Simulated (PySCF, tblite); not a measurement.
# C6H15BNP: geometry, infrared bands and NMR shifts

Wanted: the infrared bands and NMR shifts of C6H15BNP (`C[P@H+](CC#N)[B-](C)(C)C`), by calculation.

Computed with tblite 0.8.0 and PySCF 2.14.0, with density-fitted response routines of our own, on a single molecule in the gas phase. Atoms count from 0, in the outputs and in this text.

**1. Starting geometry**

24 atoms, charge 0, multiplicity 1; geometry from: force field or distance geometry start.

Bonds of the start (Å): C0–P1 1.82, P1–C2 1.82, C2–C3 1.45, C3–N4 1.16, P1–B5 1.91, B5–C6 1.61, B5–C7 1.61, B5–C8 1.61, C0–H9 1.10, C0–H10 1.11, C0–H11 1.12, P1–H12 1.43, C2–H13 1.11, C2–H14 1.12, C6–H15 1.11, C6–H16 1.11, C6–H17 1.11, C7–H18 1.12, C7–H19 1.11, C7–H20 1.11, C8–H21 1.11, C8–H22 1.11, C8–H23 1.11.

**2. Geometry optimisation with GFN2-xTB**

Job settings and geometry (Å):

```
{"job": {"kind": "relax", "xc": "GFN2-xTB", "basis": "xTB"}, "charge": 0, "multiplicity": 1}
C      1.508100     1.529900     0.790600
P      0.779800    -0.119800     0.572200
C      1.822600    -1.094700    -0.560100
C      3.151900    -1.259000    -0.007900
N      4.210500    -1.406700     0.453800
B     -1.022800    -0.018300    -0.048400
C     -1.043000     0.593100    -1.541600
C     -1.864800     0.936100     0.942200
C     -1.659100    -1.496600    -0.051600
H      2.534900     1.441000     1.171600
H      1.504200     2.060700    -0.184600
H      0.895500     2.106300     1.525800
H      0.770000    -0.768000     1.843400
H      1.359300    -2.088600    -0.727300
H      1.887100    -0.550900    -1.531900
H     -0.572800     1.594600    -1.541100
H     -2.091100     0.689700    -1.887000
H     -0.497200    -0.082500    -2.235600
H     -2.943100     0.922200     0.653100
H     -1.775700     0.576600     1.991800
H     -1.506600     1.983400     0.884800
H     -1.607000    -1.937600     0.963400
H     -2.723600    -1.434800    -0.347800
H     -1.128800    -2.156300    -0.766000
```

Started as:

```
$ OMP_NUM_THREADS=1 python probes_run.py task.json out
```

The driver reads the jobs from task.json and runs them one after another.

Standard output:

```text
step      E/eV     max force
  0    -737.20179    2.536
  1    -737.22453    7.459
  2    -737.44338    0.694
  3    -737.48068    0.523
  4    -737.54572    0.380
  5    -737.56601    0.366
  6    -737.61277    0.402
  7    -737.63092    0.292
  8    -737.64290    0.253
  9    -737.64971    0.251
 10    -737.65623    0.180
 11    -737.66073    0.139
 12    -737.66435    0.120
 13    -737.66791    0.119
 14    -737.67141    0.096
 15    -737.67376    0.107
 16    -737.67511    0.095
 17    -737.67621    0.071
 18    -737.67737    0.065
 19    -737.67844    0.067
 20    -737.67922    0.072
 21    -737.67992    0.068
 22    -737.68090    0.083
 23    -737.68251    0.104
 24    -737.68462    0.118
 25    -737.68640    0.094
 26    -737.68732    0.068
 27    -737.68789    0.062
 28    -737.68848    0.075
 29    -737.68900    0.059
 30    -737.68933    0.038
 31    -737.68955    0.034
 32    -737.68982    0.045
 33    -737.69022    0.064
 34    -737.69072    0.061
 35    -737.69115    0.043
 36    -737.69144    0.034
 37    -737.69163    0.040
 38    -737.69177    0.034
 39    -737.69186    0.025
 40    -737.69192    0.020
 41    -737.69198    0.021
 42    -737.69204    0.028
 43    -737.69211    0.025
 44    -737.69217    0.023
 45    -737.69223    0.021
 46    -737.69228    0.019
 47    -737.69233    0.028
 48    -737.69239    0.029
 49    -737.69245    0.021
 50    -737.69251    0.018
 51    -737.69256    0.019
 52    -737.69262    0.024
 53    -737.69269    0.024
 54    -737.69275    0.022
 55    -737.69282    0.022
 56    -737.69289    0.021
 57    -737.69296    0.022
 58    -737.69301    0.016
 59    -737.69303    0.008
```

Along the way: (not every step is listed)

| step | energy from step 0 (eV) | largest force (eV/Å) |
| --- | --- | --- |
| 0 | 0.0000 | 2.5363 |
| 1 | -0.0227 | 7.4590 |
| 2 | -0.2416 | 0.6944 |
| 3 | -0.2789 | 0.5227 |
| 4 | -0.3439 | 0.3799 |
| 5 | -0.3642 | 0.3664 |
| 6 | -0.4110 | 0.4017 |
| 7 | -0.4291 | 0.2924 |
| 8 | -0.4411 | 0.2530 |
| 12 | -0.4626 | 0.1198 |
| 16 | -0.4733 | 0.0954 |
| 20 | -0.4774 | 0.0719 |
| 24 | -0.4828 | 0.1178 |
| 28 | -0.4867 | 0.0749 |
| 32 | -0.4880 | 0.0449 |
| 36 | -0.4896 | 0.0339 |
| 40 | -0.4901 | 0.0203 |
| 44 | -0.4904 | 0.0229 |
| 48 | -0.4906 | 0.0287 |
| 52 | -0.4908 | 0.0241 |
| 54 | -0.4910 | 0.0218 |
| 55 | -0.4910 | 0.0216 |
| 56 | -0.4911 | 0.0205 |
| 57 | -0.4912 | 0.0216 |
| 58 | -0.4912 | 0.0161 |
| 59 | -0.4912 | 0.0083 |

Distances of close pairs at the start and the end, largest changes first:

| bond | before (Å) | after (Å) | change (Å) |
| --- | --- | --- | --- |
| P1–B5 | 1.909 | 2.003 | +0.093 |
| P1–C2 | 1.822 | 1.859 | +0.037 |
| P1–H12 | 1.427 | 1.396 | -0.031 |
| C0–H11 | 1.117 | 1.088 | -0.029 |
| C7–H18 | 1.116 | 1.088 | -0.029 |
| C7–H19 | 1.113 | 1.092 | -0.021 |
| C2–H14 | 1.115 | 1.094 | -0.021 |
| C6–H17 | 1.112 | 1.091 | -0.021 |

The next job starts from the end point, and lists it.

**3. Vibrational analysis with GFN2-xTB**

Job settings and geometry (Å):

```
{"job": {"kind": "ir", "xc": "GFN2-xTB", "basis": "xTB"}, "charge": 0, "multiplicity": 1}
C      1.617722     1.464907     0.796556
P      0.694779    -0.093469     0.536814
C      1.852142    -1.071527    -0.539949
C      3.142033    -1.172561     0.071270
N      4.159223    -1.226563     0.591914
B     -1.199200    -0.009497    -0.108340
C     -1.097566     0.613761    -1.606141
C     -1.933724     0.960955     0.968917
C     -1.710985    -1.551020    -0.057413
H      2.648810     1.272658     1.090577
H      1.600179     2.043920    -0.126583
H      1.113455     2.037498     1.572878
H      0.950251    -0.728748     1.752971
H      1.426867    -2.067271    -0.690065
H      1.927400    -0.565603    -1.507016
H     -0.610497     1.590194    -1.626022
H     -2.090054     0.758845    -2.026754
H     -0.561412    -0.034730    -2.300910
H     -3.002766     1.013332     0.774232
H     -1.821753     0.604779     1.994621
H     -1.561224     1.985299     0.936658
H     -1.612072    -1.987210     0.937937
H     -2.764054    -1.615581    -0.321959
H     -1.179288    -2.202603    -0.752353
```

Standard output:

```text
mode    cm-1     km/mol
  1      24.5      0.47
  2      44.9     10.73
  3      67.0      3.24
  4     106.6      4.74
  5     132.4      6.97
  6     150.4      0.05
  7     165.6      0.60
  8     172.6      0.10
  9     175.4      1.13
 10     198.9      0.58
 11     214.7      2.03
 12     242.8      0.13
 13     271.9      3.47
 14     300.7      1.01
 15     307.2      1.60
 16     375.5      1.89
 17     385.4     14.23
 18     476.9      0.77
 19     675.3     11.06
 20     691.0      9.13
 21     705.1     21.73
 22     724.8     11.53
 23     776.0     64.12
 24     818.0      0.35
 25     820.8      0.26
 26     833.4      0.05
 27     863.4     21.36
 28     871.4      9.58
 29     880.8     56.37
 30     889.2     31.39
 31     954.6    164.47
 32     992.3    140.57
 33     997.7      5.67
 34    1057.7      0.29
 35    1094.1     70.58
 36    1097.0     80.22
 37    1167.9     97.14
 38    1314.2      7.87
 39    1368.4     13.49
 40    1397.1      4.63
 41    1398.2      6.68
 42    1411.4      0.33
 43    1422.0      4.67
 44    1432.3      5.26
 45    1515.2      1.51
 46    1515.6      2.78
 47    1523.5      0.18
 48    1525.4      0.03
 49    1530.9      0.95
 50    1532.6      1.16
 51    2275.7    237.54
 52    2395.8    311.14
 53    2943.4      2.10
 54    2955.4      3.57
 55    2972.7      6.81
 56    2978.7     64.47
 57    2980.9    110.22
 58    2984.7     58.46
 59    2989.0     80.66
 60    2993.7     62.90
 61    2996.3      1.35
 62    3002.0      6.03
 63    3016.4      3.15
 64    3031.7     19.10
 65    3034.3     17.08
 66    3038.8    106.11
```

Which atoms move in the most intense modes:

| cm⁻¹ | km/mol | atoms |
| --- | --- | --- |
| 955 | 164.5 | H12 33 %, H10 18 %, C0 12 %, H9 11 % |
| 992 | 140.6 | B5 18 % |
| 1168 | 97.1 | C2 36 %, H14 31 %, H13 27 % |
| 2276 | 237.5 | H12 97 % |
| 2396 | 311.1 | C3 60 %, N4 39 % |
| 2981 | 110.2 | H23 37 %, H21 22 %, H19 20 % |
| 2989 | 80.7 | H21 38 %, H23 36 % |
| 3039 | 106.1 | H16 46 %, H22 30 %, H18 14 % |

**4. Nuclear shieldings: PBE0/pcSseg-1**

Same as in step 3 but for these lines:

```diff
@@ -1,2 +1,2 @@
-{"job": {"kind": "ir", "xc": "GFN2-xTB", "basis": "xTB"}, "charge": 0, "multiplicity": 1}
+{"job": {"kind": "nmr", "xc": "PBE0", "basis": "pcSseg-1"}, "charge": 0, "multiplicity": 1}
 C      1.617722     1.464907     0.796556
```

Method: GIAO PBE0/pcSseg-1 NMR shielding, non-relativistic, gas phase.

Standard output:

```text
coarse grid: 19592 points
cycle   1  E = -657.8382345850  dE =  8.275e-01  |g| = 7.629e-01  |ddm| = 4.298e+00
cycle   2  E = -657.5961709397  dE =  2.421e-01  |g| = 1.265e+00  |ddm| = 2.142e+00
cycle   3  E = -657.9817434356  dE = -3.856e-01  |g| = 2.720e-01  |ddm| = 1.365e+00
cycle   4  E = -657.9973284267  dE = -1.558e-02  |g| = 6.381e-02  |ddm| = 2.248e-01
cycle   5  E = -657.9981756716  dE = -8.472e-04  |g| = 1.846e-02  |ddm| = 7.571e-02
cycle   6  E = -657.9982644300  dE = -8.876e-05  |g| = 2.948e-03  |ddm| = 2.227e-02
cycle   7  E = -657.9982666613  dE = -2.231e-06  |g| = 8.257e-04  |ddm| = 4.643e-03
final grid: 181960 points
cycle   8  E = -658.0483959524  dE = -5.764e-05  |g| = 1.050e-02  |ddm| = 4.578e-02
cycle   9  E = -658.0483855986  dE =  1.035e-05  |g| = 1.238e-02  |ddm| = 2.074e-02
cycle  10  E = -658.0484244667  dE = -3.887e-05  |g| = 1.093e-03  |ddm| = 1.175e-02
cycle  11  E = -658.0484247018  dE = -2.351e-07  |g| = 4.736e-04  |ddm| = 1.165e-03
cycle  12  E = -658.0484247449  dE = -4.311e-08  |g| = 1.549e-04  |ddm| = 4.666e-04
cycle  13  E = -658.0484247506  dE = -5.690e-09  |g| = 2.892e-05  |ddm| = 1.774e-04
cycle  14  E = -658.0484247509  dE = -2.246e-10  |g| = 5.881e-06  |ddm| = 4.414e-05
converged SCF energy = -658.0484247509

GIAO shielding tensors (ppm)
atom      isotropic    diamagn.    paramagn.     s11        s22        s33       span
  0 C      185.059     256.635     -71.576    177.261    187.128    190.789     13.528
  1 P      348.934     970.161    -621.228    285.928    336.941    423.932    138.004
  2 C      179.600     255.436     -75.835    170.137    180.026    188.638     18.501
  3 C       65.732     260.229    -194.497    -52.370    -43.481    293.047    345.418
  4 N      -37.963     339.167    -377.131   -210.685   -198.298    295.093    505.779
  5 B      120.516     181.257     -60.741    114.419    115.324    131.804     17.385
  6 C      181.986     250.584     -68.598    172.135    183.328    190.495     18.360
  7 C      179.628     250.030     -70.402    172.254    177.773    188.858     16.604
  8 C      179.087     249.961     -70.874    170.742    176.550    189.968     19.226
  9 H       29.702      31.673      -1.971     23.738     28.375     36.992     13.254
 10 H       30.551      32.661      -2.110     25.721     28.772     37.158     11.437
 11 H       30.365      32.012      -1.647     24.583     28.622     37.890     13.307
 12 H       27.507      34.005      -6.497     24.839     25.349     32.334      7.495
 13 H       29.183      30.414      -1.231     22.466     29.587     35.496     13.030
 14 H       29.586      30.989      -1.403     24.027     29.639     35.091     11.064
 15 H       32.058      32.851      -0.792     27.679     30.898     37.597      9.918
 16 H       31.497      31.400       0.097     27.484     28.230     38.777     11.292
 17 H       32.303      32.779      -0.477     27.900     31.128     37.879      9.979
 18 H       31.483      31.154       0.329     27.364     28.277     38.807     11.443
 19 H       31.989      32.155      -0.166     28.062     29.880     38.025      9.963
 20 H       31.942      32.528      -0.587     27.514     30.750     37.561     10.047
 21 H       31.979      32.027      -0.048     28.135     29.759     38.043      9.908
 22 H       31.462      31.119       0.342     27.364     28.272     38.750     11.386
 23 H       32.053      32.356      -0.304     27.608     31.047     37.504      9.896
```

It took 86 s on 1 thread of Arm Neoverse V1, shared host; peak memory 1.1 GiB.

Shifts follow as δ = σ(reference) − σ, with reference shieldings (ppm) from runs at the same level and on the same kind of geometry: ¹H TMS 31.72, ¹³C TMS 186.9, ¹⁵N NH3 267.7, ³¹P H3PO4 318.4, ¹¹B BF3·OEt2 100.1. The references are single molecules in the gas phase, so shifts against H2O, NH3, PH3, H3PO4 or CFCl3 are not on the usual liquid scales and can be off by tens of ppm. Atoms listed in one row are averaged.

| atoms | environment | σ (ppm) | δ (ppm) | δ scaled to CDCl3 |
| --- | --- | --- | --- | --- |
| C3 | nitrile carbon | 65.7 | 121.2 | 116.4 |
| C2 | sp3 CH2 bonded to P, α to a nitrile | 179.6 | 7.3 | 5.2 |
| C6, C7, C8 | methyl carbon bonded to B | 180.2 | 6.7 | 4.6 |
| C0 | methyl carbon bonded to P | 185.1 | 1.9 | -0.1 |
| H12 | hydrogen on a phosphorus bonded to 2 C, B | 27.51 | 4.21 | – |
| H13 | hydrogen on an sp3 CH2 bonded to P, α to a nitrile | 29.18 | 2.53 | 2.49 |
| H14 | hydrogen on an sp3 CH2 bonded to P, α to a nitrile | 29.59 | 2.13 | 2.11 |
| H9, H10, H11 | hydrogen on a methyl carbon bonded to P | 30.21 | 1.51 | 1.53 |
| H15, H16, H17, H18, H19 and 4 more | hydrogen on a methyl carbon bonded to B | 31.86 | -0.15 | -0.03 |
| P1 | phosphorus bonded to 2 C, B, H | 348.9 | -30.6 | – |
| N4 | nitrile nitrogen | -38.0 | 305.7 | – |
| B5 | boron bonded to 3 C, P | 120.5 | -20.4 | – |

The scaled column applies a straight-line fit of computed shieldings to shifts measured in CDCl3 (root-mean-square error 0.16 ppm for H, 1.9 ppm for C).

The run also stored atomic charges by several schemes (e):

| atoms | Mulliken | IAO | Hirshfeld | ESP fit |
| --- | --- | --- | --- | --- |
| C0 | -0.47 | -0.62 | -0.14 | -0.61 |
| P1 | 0.26 | 0.86 | 0.38 | 0.58 |
| C2 | -0.39 | -0.49 | -0.07 | -0.60 |
| C3 | 0.07 | 0.13 | 0.08 | 0.48 |
| N4 | -0.24 | -0.24 | -0.22 | -0.49 |
| B5 | 0.04 | -0.06 | 0.02 | 0.55 |
| C6, C7, C8 | -0.42 | -0.55 | -0.21 | -0.58 |

Mayer bond orders: C0–P1 1.03, P1–C2 0.92, C2–C3 1.02, C3–N4 3.02, P1–B5 0.65, B5–C6 0.98, B5–C7 1.01, B5–C8 1.00.

Orbitals, density, ELF and potential are computed afterwards from the orbital file.

Frontier orbitals at PBE0/pcSseg-1, with the share of their density that lies nearest to each atom:

| orbital | energy (eV) | lies on |
| --- | --- | --- |
| HOMO | -7.89 | B5 23 %; C7, C8 about 20 % each; H20, H23 about 8 % each |
| LUMO | -0.21 | P1 25 %; N4 19 %; C3 18 % |

ELF in a plane through or near 10 of the atoms.

Ten even steps from ' ' (0.00) to '@' (1.00):
```
                                                        
                                                        
                                                        
                    --%%%%..    ..::                    
                ....##@@@@**  --@@@@**                  
              ##%%==##@@@@**  **@@@@%%....              
            ::@@@@@@++%%##..  ++@@@@##**%%##..          
              %%@@%%**%%##--..::**::--@@@@@@++          
        ....    ----**%%++++++==%%==++@@@@@@++          
    ..++##**==--    --..##..@@==++%%**==**==            
    ==%%@@**####++::**------%%--::++::                  
    ++@@@@--##..--##**##++++--**@@%%****++              
    --##%%##%%::****++++::    ++++--%%@@@@++            
      --++++****--==@@@@++  --@@@@**@@@@@@##            
        ..::::..  ++@@@@**  ##@@@@##==%%%%::            
                  --@@@@::  **@@@@**..::..              
                            ..****..                    
                                                        
                                                        
                                                        
```
The map spans 13.7 Å across and 10.3 Å up, centred on the molecule. Atoms in the plane (x, y in Å): P1 (-0.7, 0.2), C3 (-3.2, -1.0), N4 (-4.3, -0.8), C7 (1.9, 1.2), H9 (-2.6, 1.7), H11 (-1.1, 2.5), H18 (3.0, 1.2), H20 (1.6, 2.1), H22 (2.7, -1.7), H23 (1.1, -2.4).

On the surface of density 0.002 e/bohr³ the electrostatic potential runs from -1.43 V near N4 to 1.69 V near H14.

**5. What came out**

| quantity | value |
| --- | --- |
| strongest single infrared mode (GFN2-xTB) | 2396 cm⁻¹, 311 km/mol |
| zero-point energy (GFN2-xTB) | 123.2 kcal/mol |
| ¹³C shifts against TMS (PBE0/pcSseg-1, means over atoms taken as alike) | 121.2, 7.3, 6.7, 1.9 ppm |
| ¹H shifts against TMS (PBE0/pcSseg-1, means over atoms taken as alike) | 4.21, 2.53, 2.13, 1.51, -0.15 ppm |
| ³¹P shifts against H3PO4 (PBE0/pcSseg-1) | -30.6 ppm |
| ¹⁵N shifts against NH3 (PBE0/pcSseg-1) | 305.7 ppm |
| ¹¹B shifts against BF3·OEt2 (PBE0/pcSseg-1) | -20.4 ppm |
| surface potential, least and greatest | -1.43 V and 1.69 V |

In words: The optimisation took 59 steps and gained 0.491 eV; among the close pairs (by a distance rule), P1–B5 changed most, from 1.909 to 2.003 Å. No mode is imaginary among the 66: a minimum at this level. The strongest single mode, at 2396 cm⁻¹, moves mainly C3 and N4. GFN2-xTB is a fitted tight-binding method: band positions and strengths are rough. Its intensities can rank the bands wrongly. The most deshielded carbon is C3 (nitrile carbon), at 121.2 ppm: typical of a nitrile. At PBE0/pcSseg-1: The largest span, 506 ppm, is at N4, where the paramagnetic term is -377 ppm.
